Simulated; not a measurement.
# BaMg2Pb2: one candidate structure, part 3 of 3

Aim: relax BaMg2Pb2 from this start, LiCu2P2 type (I4/mmm, No. 139), and see where it ends.

DFT PBE, scalar-relativistic, plane waves, PAW. The steps go on from the part before.

## Step 4: The relaxation

input.yaml reads:

```yaml
crystal:
  lattice:
    - [-2.4555436001, 2.4555436001, 6.6171603109]
    - [2.4555436001, -2.4555436001, 6.6171603109]
    - [2.4555436001, 2.4555436001, -6.6171603109]
  atoms:
    - { symbol: Ba, position: [0.0, 0.0, 0.0] }
    - { symbol: Mg, position: [0.75, 0.25, 0.5] }
    - { symbol: Mg, position: [0.25, 0.75, 0.5] }
    - { symbol: Pb, position: [0.381319312, 0.381319312, 0.0] }
    - { symbol: Pb, position: [0.618680688, 0.618680688, 0.0] }
basis:
  ecutwfc: 420
kpoints:
  mp_grid: { grid: [12, 12, 12] }
hamiltonian:
  xc: pbe
scf:
  occupations: { method: gaussian, width: 0.1 }
output:
  forces: true
  stress: true
  eigenvalues: true
relax:
  adjacent_minimum: "off"
  f_tol: 0.01
  max_steps: 80
  cell: { stress_tol: 0.05 }
```

Command:

```sh
> dft run input.yaml --threads 1 --pin off --max-ram 2560MiB --backend cpu --events-out ev --progress --plain --runs-dir out
```

Standard output:

```text
Warning: RAYON_NUM_THREADS=1 ignored (pool sized by the plan → 1); use --threads N
basis.fft_grid_basis auto: the FFT boxes are laid along the combinations [[1, 0, 1], [0, 1, 1], [0, 0, 1]] of the cell's own vectors, 4.911, 4.911 and 7.473 Å long. The dense box has 36×36×50 points. Along the cell's own vectors, as sized, it would have 50×50×50, 1.93 times as many. Of the 16 symmetry operations that the crystal satisfies within crystal.symmetry.tolerance (time reversal apart; of a slab, those that keep its plane) the dense box along the cell's own vectors carries 16, and the one as laid loses 12 of those. basis.fft_grid_basis: typed keeps the cell's own vectors: state it where this run's energies or levels are differenced outside the engine with another run's, or held beside a run that keeps those vectors.
Engine: dft, x86_64-unknown-linux-gnu
Pseudopotentials: kind: paw
Pseudopotential: Ba, paw, valence charge 10, recommended cutoff 420 eV (normal), Ba.paw
Pseudopotential: Mg, paw, valence charge 10, recommended cutoff 420 eV (normal), Mg.paw
Pseudopotential: Pb, paw, valence charge 14, recommended cutoff 420 eV (normal), Pb.paw
Functional definition: PBE
  parameter kappa = 0.804
  parameter beta = 0.06672455060314922
  exchange = pbe_x(kappa = kappa, mu = beta*pi^2/3)
  correlation = pbe_c(beta = beta)
Crystal: 5 atoms, lattice volume = 159.598 Å³
Basis set: ecut = 420 eV, 3131 PW (Γ), FFT grids on a1+a3, a2+a3, a3, exchange–correlation on 72×72×100 points (8 copies of the dense FFT grid, shifted against one another)
Bands: 35, of which v1, the nominal top of the filled ones, is band 29 counted from 1 (28 counted from 0)
Symmetry: 16 space group operations
Space group: I4/mmm (ITA 139), of the structure as read, at distance tolerance 5.4e-5 Å
k-points: 163 of 1728
Non-local potential: Ba, projectors of the file, l = 0: 3, l = 1: 2, l = 2: 2, l = 3: 2
Non-local potential: Mg, projectors of the file, l = 0: 3, l = 1: 2, l = 2: 1
Non-local potential: Pb, projectors of the file, l = 0: 2, l = 1: 2, l = 2: 2, l = 3: 2
PAW form: soft (Blöchl's): semilocal exchange-correlation on the pseudo side does not see the compensation charge
PAW one-centre angular grid: Ba, 194 points (default); XC on 64 Gauss nodes
PAW one-centre angular grid: Mg, 110 points (default); XC on 64 Gauss nodes
PAW one-centre angular grid: Pb, 590 points (default); XC on 64 Gauss nodes
Initial density: superposition of atomic densities (neutral atoms: chi_scale 0, normalization atom), corrected by the library's trained network
Initial wavefunctions: pseudopotential atomic-orbital guess
Functional: x = pbe(κ = 0.804, μ = 0.2195149727645171), c = pbe(β = 0.06672455060314922)
SCF iter   1: F=—  HF=-33611.832663 eV  |F-HF|=—  |Δ(HF+E_count)|=         —  Δρ=1.52e-3  dr2=1.54e-2  ethr=1.77e-3  ⟨swp⟩=9.4  Hψ=30484  notcnv=0
preconditioner: auto → Kerker (q_TF=auto, 2.305 Å⁻¹)  [metal: Δε(μ)=0.005 eV  Ē_g=13.765 eV  σ=0.100 eV  W_gap=0.03  n_scr=32 (ndim 8)  ℏωp=18.6 eV  f_vac=0.000  D(μ)=3.14/eV (n_scr^D=14)]
SCF iter   2: F=—  HF=-33611.831180 eV  |F-HF|=—  |Δ(HF+E_count)|=   1.48e-3  Δρ=9.56e-4  dr2=6.46e-3  ethr=2.66e-5  ⟨swp⟩=2.0  Hψ=9007  notcnv=0  defer=1
SCF iter   3: F=—  HF=-33611.829936 eV  |F-HF|=—  |Δ(HF+E_count)|=   1.24e-3  Δρ=2.15e-4  dr2=1.88e-4  ethr=1.11e-5  ⟨swp⟩=2.2  Hψ=8419  notcnv=0  defer=1
SCF iter   4: F=—  HF=-33611.829915 eV  |F-HF|=—  |Δ(HF+E_count)|=   2.12e-5  Δρ=6.76e-5  dr2=1.32e-5  ethr=3.25e-7  ⟨swp⟩=2.1  Hψ=8292  notcnv=0  defer=1
SCF iter   5: F=—  HF=-33611.829922 eV  |F-HF|=—  |Δ(HF+E_count)|=   6.93e-6  Δρ=2.35e-5  dr2=1.52e-6  ethr=2.27e-8  ⟨swp⟩=2.1  Hψ=9986  notcnv=0  defer=1
SCF iter   6: F=—  HF=-33611.829922 eV  |F-HF|=—  |Δ(HF+E_count)|=   1.52e-7  Δρ=7.29e-6  dr2=1.44e-7  ethr=2.62e-9  ⟨swp⟩=2.7  Hψ=10283  notcnv=0  defer=1
SCF iter   7: F=-33611.829922 eV  HF=-33611.829922 eV  |F-HF|=2.63e-9  |Δ(HF+E_count)|=   2.13e-8  Δρ=3.24e-6  dr2=2.49e-8  ethr=1.72e-10  ⟨swp⟩=10.4  Hψ=29194  notcnv=0
SCF 1 converged in 7 iterations: F = -33611.829922 eV  dr2 = 2.49e-8
relax step   1: F+E_penalty+E_count = -33611.82992208 eV  Δ(F+E_penalty+E_count) = +0.000e0 eV  max|allowed force component| = 4.239e-2 eV/Å  Δτ_max = 0.0000 Å  P = +0.005 GPa  Ω = 159.598 Å³  (7 SCF iters, dr2 threshold 1.00e-7 eV, accepted)
Crystal: 5 atoms, lattice volume = 159.779 Å³
Basis set: ecut = 420 eV, 3121 PW (Γ), FFT grids on a1+a3, a2+a3, a3, exchange–correlation on 72×72×100 points (8 copies of the dense FFT grid, shifted against one another)
Initial density: handed on by an earlier stage of this run
Initial wavefunctions: those handed on with the density
iter 1 solved again at ethr=8.21e-7 eV; its pass at ethr=3.10e-3 eV (dr2=4.76e-4 eV) is discarded
SCF iter   1: F=—  HF=-33611.832557 eV  |F-HF|=—  |Δ(HF+E_count)|=         —  Δρ=4.99e-4  dr2=4.62e-4  ethr=8.21e-7  ⟨swp⟩=3.0  Hψ=33947  notcnv=0
preconditioner: auto → Kerker (q_TF=auto, 2.304 Å⁻¹)  [metal: Δε(μ)=0.004 eV  Ē_g=13.794 eV  σ=0.100 eV  W_gap=0.02  n_scr=32 (ndim 8)  ℏωp=18.6 eV  f_vac=0.000  D(μ)=3.09/eV (n_scr^D=14)]
SCF iter   2: F=—  HF=-33611.832481 eV  |F-HF|=—  |Δ(HF+E_count)|=   7.59e-5  Δρ=2.97e-4  dr2=1.75e-4  ethr=7.97e-7  ⟨swp⟩=1.2  Hψ=5737  notcnv=0
SCF iter   3: F=—  HF=-33611.832452 eV  |F-HF|=—  |Δ(HF+E_count)|=   2.89e-5  Δρ=4.34e-5  dr2=5.24e-6  ethr=3.02e-7  ⟨swp⟩=2.0  Hψ=9682  notcnv=0
SCF iter   4: F=—  HF=-33611.832452 eV  |F-HF|=—  |Δ(HF+E_count)|=   1.13e-7  Δρ=1.69e-5  dr2=9.34e-7  ethr=9.03e-9  ⟨swp⟩=2.0  Hψ=9694  notcnv=0
SCF iter   5: F=-33611.832451 eV  HF=-33611.832451 eV  |F-HF|=3.59e-8  |Δ(HF+E_count)|=   2.31e-7  Δρ=3.18e-6  dr2=5.66e-8  ethr=3.66e-10  ⟨swp⟩=7.8  Hψ=31681  notcnv=0
SCF 2 converged in 5 iterations: F = -33611.832451 eV  dr2 = 5.66e-8
relax step   2: F+E_penalty+E_count = -33611.83245136 eV  Δ(F+E_penalty+E_count) = -2.529e-3 eV  max|allowed force component| = 3.846e-3 eV/Å  Δτ_max = 0.0107 Å  P = -0.024 GPa  Ω = 159.779 Å³  energy of the carried Pulay correction = -1.021e-5 eV  (5 SCF iters, dr2 threshold 2.13e-7 eV, accepted)
Crystal: 5 atoms, lattice volume = 159.610 Å³
Basis set: ecut = 420 eV, 3113 PW (Γ), FFT grids on a1+a3, a2+a3, a3, exchange–correlation on 72×72×100 points (8 copies of the dense FFT grid, shifted against one another)
iter 1 solved again at ethr=3.97e-7 eV; its pass at ethr=3.10e-3 eV (dr2=2.30e-4 eV) is discarded
SCF iter   1: F=—  HF=-33611.833780 eV  |F-HF|=—  |Δ(HF+E_count)|=         —  Δρ=4.07e-4  dr2=2.40e-4  ethr=3.97e-7  ⟨swp⟩=3.0  Hψ=36093  notcnv=0
preconditioner: auto → Kerker (q_TF=auto, 2.305 Å⁻¹)  [metal: Δε(μ)=0.005 eV  Ē_g=13.797 eV  σ=0.100 eV  W_gap=0.03  n_scr=32 (ndim 8)  ℏωp=18.6 eV  f_vac=0.000  D(μ)=2.97/eV (n_scr^D=14)]
SCF iter   2: F=—  HF=-33611.833765 eV  |F-HF|=—  |Δ(HF+E_count)|=   1.46e-5  Δρ=2.55e-4  dr2=1.06e-4  ethr=3.97e-7  ⟨swp⟩=1.0  Hψ=5705  notcnv=0
SCF iter   3: F=—  HF=-33611.833769 eV  |F-HF|=—  |Δ(HF+E_count)|=   3.49e-6  Δρ=3.55e-5  dr2=1.73e-6  ethr=1.82e-7  ⟨swp⟩=2.0  Hψ=8825  notcnv=0
SCF iter   4: F=—  HF=-33611.833770 eV  |F-HF|=—  |Δ(HF+E_count)|=   6.68e-7  Δρ=9.06e-6  dr2=1.96e-7  ethr=2.98e-9  ⟨swp⟩=2.0  Hψ=10380  notcnv=0
SCF iter   5: F=-33611.833770 eV  HF=-33611.833770 eV  |F-HF|=3.70e-9  |Δ(HF+E_count)|=   6.38e-8  Δρ=2.15e-6  dr2=9.36e-9  ethr=2.29e-10  ⟨swp⟩=7.6  Hψ=28823  notcnv=0
SCF 3 converged in 5 iterations: F = -33611.833770 eV  dr2 = 9.36e-9
relax step   3: F+E_penalty+E_count = -33611.83376972 eV  Δ(F+E_penalty+E_count) = -1.318e-3 eV  max|allowed force component| = 5.002e-3 eV/Å  Δτ_max = 0.0054 Å  P = +0.011 GPa  Ω = 159.610 Å³  energy of the carried Pulay correction = -7.094e-7 eV  (5 SCF iters, dr2 threshold 1.33e-7 eV, accepted)
Initial wavefunctions: pseudopotential atomic-orbital guess (no wavefunctions were taken with the density)
iter 1 solved again at ethr=1.17e-7 eV; its pass at ethr=3.10e-3 eV (dr2=6.80e-5 eV) is discarded
SCF iter   1: F=—  HF=-33611.833754 eV  |F-HF|=—  |Δ(HF+E_count)|=         —  Δρ=2.35e-5  dr2=4.82e-8  ethr=1.17e-7  ⟨swp⟩=3.4  Hψ=47248  notcnv=0
preconditioner: auto → Kerker (q_TF=auto, 2.305 Å⁻¹)  [metal: Δε(μ)=0.003 eV  Ē_g=13.796 eV  σ=0.100 eV  W_gap=0.02  n_scr=32 (ndim 8)  ℏωp=18.6 eV  f_vac=0.000  D(μ)=2.98/eV (n_scr^D=14)]
SCF iter   2: F=—  HF=-33611.833770 eV  |F-HF|=—  |Δ(HF+E_count)|=   1.55e-5  Δρ=1.20e-5  dr2=1.60e-8  ethr=8.31e-11  ⟨swp⟩=3.1  Hψ=13390  notcnv=0
SCF iter   3: F=—  HF=-33611.833772 eV  |F-HF|=—  |Δ(HF+E_count)|=   2.08e-6  Δρ=6.26e-7  dr2=1.08e-9  ethr=2.75e-11  ⟨swp⟩=2.0  Hψ=9424  notcnv=0
SCF iter   4: F=—  HF=-33611.833772 eV  |F-HF|=—  |Δ(HF+E_count)|=  7.64e-10  Δρ=3.40e-7  dr2=3.28e-10  ethr=1.86e-12  ⟨swp⟩=2.0  Hψ=8363  notcnv=0
SCF iter   5: F=-33611.833772 eV  HF=-33611.833772 eV  |F-HF|=1.46e-11  |Δ(HF+E_count)|=  5.38e-10  Δρ=7.41e-8  dr2=9.23e-12  ethr=1.00e-12  ⟨swp⟩=5.4  Hψ=29681  notcnv=0
SCF 4 converged in 5 iterations: F = -33611.833772 eV  dr2 = 9.23e-12
relax step   4: F+E_penalty+E_count = -33611.83377194 eV  Δ(F+E_penalty+E_count) = -2.215e-6 eV  max|allowed force component| = 4.986e-3 eV/Å  Δτ_max = 0.0000 Å  P = +0.011 GPa  Ω = 159.610 Å³  stress off target by 2.00e-2 GPa  SCF on the basis re-selected at this cell (its energy is not comparable with the rows above)  (5 SCF iters)
basis re-selected at this cell: Δ(F+E_penalty+E_count) = -2.215e-6 eV, ΔP = -0.000 GPa vs the last step (what re-selecting the basis moved, of the pressure what is left beyond the Pulay correction that the steps carried, after the strain that the cell walked since its last selection, with what the two solves' SCF thresholds leave and, on support functions, any second-order correction that the steps lacked; it is no measure of the basis error at this ecutwfc). This SCF's stress stands 2.00e-2 GPa from its target on what of the cell is left free (relax.cell.stress_tol is 5.00e-2 GPa) and its largest allowed force component is 4.99e-3 eV/Å (relax.f_tol is 1.00e-2 eV/Å): within both
SCF converged after 5 iterations
Free energy (F): -33611.833772 eV
Harris-Foulkes:  -33611.833772 eV  (|F-HF|=1.46e-11)
Internal energy: -33611.818876 eV  (E = F + TS)
E sigma→0 (E₀):  -33611.826324 eV
Entropy (-TS):   -0.014896 eV (-2.979 meV/atom)
Fermi energy:    8.027834 eV
--- Per-component energies (eV) ---
  E_band       = -880.168633
  E_kinetic    = 900.635775
  E_local      = -6213.422271  (includes V_loc(G=0)·N_el)
  E_nonlocal   = 946.648931
  E_hartree    = 2366.275719
  E_xc         = -665.340993
  E_vxc        = -473.122007  (∫ρ·V_xc dr)
  E_paw        = -26628.589272  (= ΣΔE_a)
  E_vpaw       = -773.460429  (= ΣTr[D̂ρ^β])
  E_aug_tail   = 0.000090  (compensation charges beyond the density's cutoff)
  E_ewald      = -4318.026854
  E_smearing   = -0.014896  (= −TS)
  E_closure    = 0.000000  (closes the sum)
  Σ components = -33611.833772   (vs F -33611.833772, Δ=0.00e0)
--- Forces (eV/Å), atoms counted from 1 ---
  atom   1  Ba    -0.00000000     0.00000000    -0.00000000
  atom   2  Mg    -0.00000000    -0.00000000     0.00000000
  atom   3  Mg     0.00000000    -0.00000000     0.00000000
  atom   4  Pb     0.00000000     0.00000000    -0.00498569
  atom   5  Pb     0.00000000    -0.00000000     0.00498569
  max |Σ_I F_I| component: 4.34e-18 eV/Å
--- Stress (GPa, compression-positive) ---
        0.006266       0.000000       0.000000
        0.000000       0.006266       0.000000
        0.000000      -0.000000       0.020013
  P = ⅓ Tr σ = 0.0108 GPa (0.108 kbar)
--- Band table (eV; the first three rows and the last of 163) ---
  k-point 0: bands = ["-68.2815", "-68.2810", "-35.0397", "-35.0397", "-35.0346", "-35.0346", "-35.0315", "-35.0306", "-20.4206", "-8.7375", "-8.6262", "-8.6262", "-8.5232", "-8.5119", "-8.5073", "-8.5073", "-8.5010", "-8.4799", "-8.4184", "-5.6614", "-5.5745", "-5.5745", "-1.6154", "0.3836", "4.0446", "6.8138", "6.8138", "7.9859", "7.9859", "8.5119", "9.1161", "9.1171", "9.3722", "11.0264", "11.6024"]
  k-point 1: bands = ["-68.2815", "-68.2811", "-35.0398", "-35.0394", "-35.0350", "-35.0346", "-35.0315", "-35.0306", "-20.4201", "-8.7373", "-8.6265", "-8.6263", "-8.5222", "-8.5112", "-8.5071", "-8.5068", "-8.5022", "-8.4804", "-8.4174", "-5.6589", "-5.5876", "-5.5804", "-1.5498", "0.3707", "4.0964", "6.4965", "6.7983", "7.3709", "7.5837", "9.0416", "9.2406", "9.5780", "9.9146", "11.3153", "11.5007"]
  k-point 2: bands = ["-68.2814", "-68.2811", "-35.0399", "-35.0383", "-35.0360", "-35.0345", "-35.0314", "-35.0307", "-20.4187", "-8.7369", "-8.6274", "-8.6272", "-8.5194", "-8.5105", "-8.5054", "-8.5053", "-8.5049", "-8.4822", "-8.4146", "-5.6519", "-5.6180", "-5.5968", "-1.3798", "0.3425", "4.1938", "5.9143", "6.6484", "6.7343", "7.1259", "9.6331", "9.8593", "10.1450", "10.5793", "11.0072", "11.2740"]
  k-point 162: bands = ["-68.2815", "-68.2810", "-35.0397", "-35.0397", "-35.0346", "-35.0346", "-35.0315", "-35.0306", "-20.4206", "-8.7406", "-8.6353", "-8.6353", "-8.5286", "-8.5065", "-8.4974", "-8.4974", "-8.4964", "-8.4845", "-8.4127", "-5.6795", "-5.5757", "-5.5757", "-1.0683", "-0.5965", "6.6376", "6.6963", "6.6963", "6.8028", "7.9865", "8.3083", "8.3728", "8.3728", "10.9118", "11.0910", "11.1923"]
--- Relaxed structure (3 steps of the walk, 3 accepted, 1 SCFs on fresh bases) ---
  F+E_penalty+E_count = -33611.83377194 eV   max|allowed force component| = 4.986e-3 eV/Å   (the final SCF, on the basis selected at the relaxed cell)
  cell:  # Å, volume = 159.6104 Å³
    - [-2.4734817651710492, 2.4734817651710492, 6.5220455038318885]
    - [2.4734817651710492, -2.4734817651710492, 6.5220455038318885]
    - [2.4734817651710492, 2.4734817651710492, -6.5220455038318885]
  atoms:
    - { symbol: Ba, position: [1.0486210969495868e-19, 1.0486210969495877e-19, 3.1617866968417353e-35] }
    - { symbol: Mg, position: [0.7499999999999999, 0.25000000000000006, 0.49999999999999994] }
    - { symbol: Mg, position: [0.25000000000000006, 0.7499999999999999, 0.49999999999999994] }
    - { symbol: Pb, position: [0.38009823851178937, 0.38009823851178937, -4.5591609102932733e-35] }
    - { symbol: Pb, position: [0.6199017614882106, 0.6199017614882106, 1.3731090964026768e-35] }
```

It took 2.1 min on 1 thread of Intel Xeon Platinum 8488C (Sapphire Rapids), shared host; peak memory 0.98 GiB.

Step by step:

| step | energy from step 1 (eV/cell) | largest force component (eV/Å) | pressure (GPa) | volume (Å³) |
| --- | --- | --- | --- | --- |
| 1 | 0.0000 | 0.0424 | 0.01 | 159.60 |
| 2 | -0.0025 | 0.0038 | -0.02 | 159.78 |
| 3 | -0.0038 | 0.0050 | 0.01 | 159.61 |
| 4 | -0.0039 | 0.0050 | 0.01 | 159.61 |

Step 1 is the start. Step 4 repeats the geometry before it on a plane-wave basis chosen anew for that cell, so its energy need not be comparable with the rows above.

Lengths and angles in the start's conventional setting:

|  | before | after | change |
| --- | --- | --- | --- |
| a (Å) | 4.911 | 4.947 | +0.7 % |
| b (Å) | 4.911 | 4.947 | +0.7 % |
| c (Å) | 13.234 | 13.044 | -1.4 % |
| volume (Å³/atom) | 31.92 | 31.92 | 0.0 % |
| shortest distance (Å) | 3.008 | 3.000 | -0.3 % |
| space group (0.01 Å) | I4/mmm | I4/mmm | same |

The run keeps the 16 symmetry operations of the start, so it could not have lowered the symmetry.

## Step 5: Results

This closing draws on all 3 parts. Changes of volume or cell count from the first structure of part 1.

Formation energies count from the elements, computed with the same settings in runs not shown here.

| quantity | value |
| --- | --- |
| cell (conventional) | a = 4.947 Å, b = 4.947 Å, c = 13.044 Å, α = 90.00°, β = 90.00°, γ = 90.00° |
| space group | I4/mmm (No. 139) |
| volume | 31.92 Å³/atom |
| gap on the mesh | none (metal) |
| formation energy from the elements | -0.372 eV/atom |

In words: The space group stayed I4/mmm, and from the first guess the volume went from 30.16 to 31.92 Å³/atom. With -0.37 eV/atom it lies under the elements, which doesn't yet make it stable against other compounds of them. Spin-orbit coupling is left out for Pb.
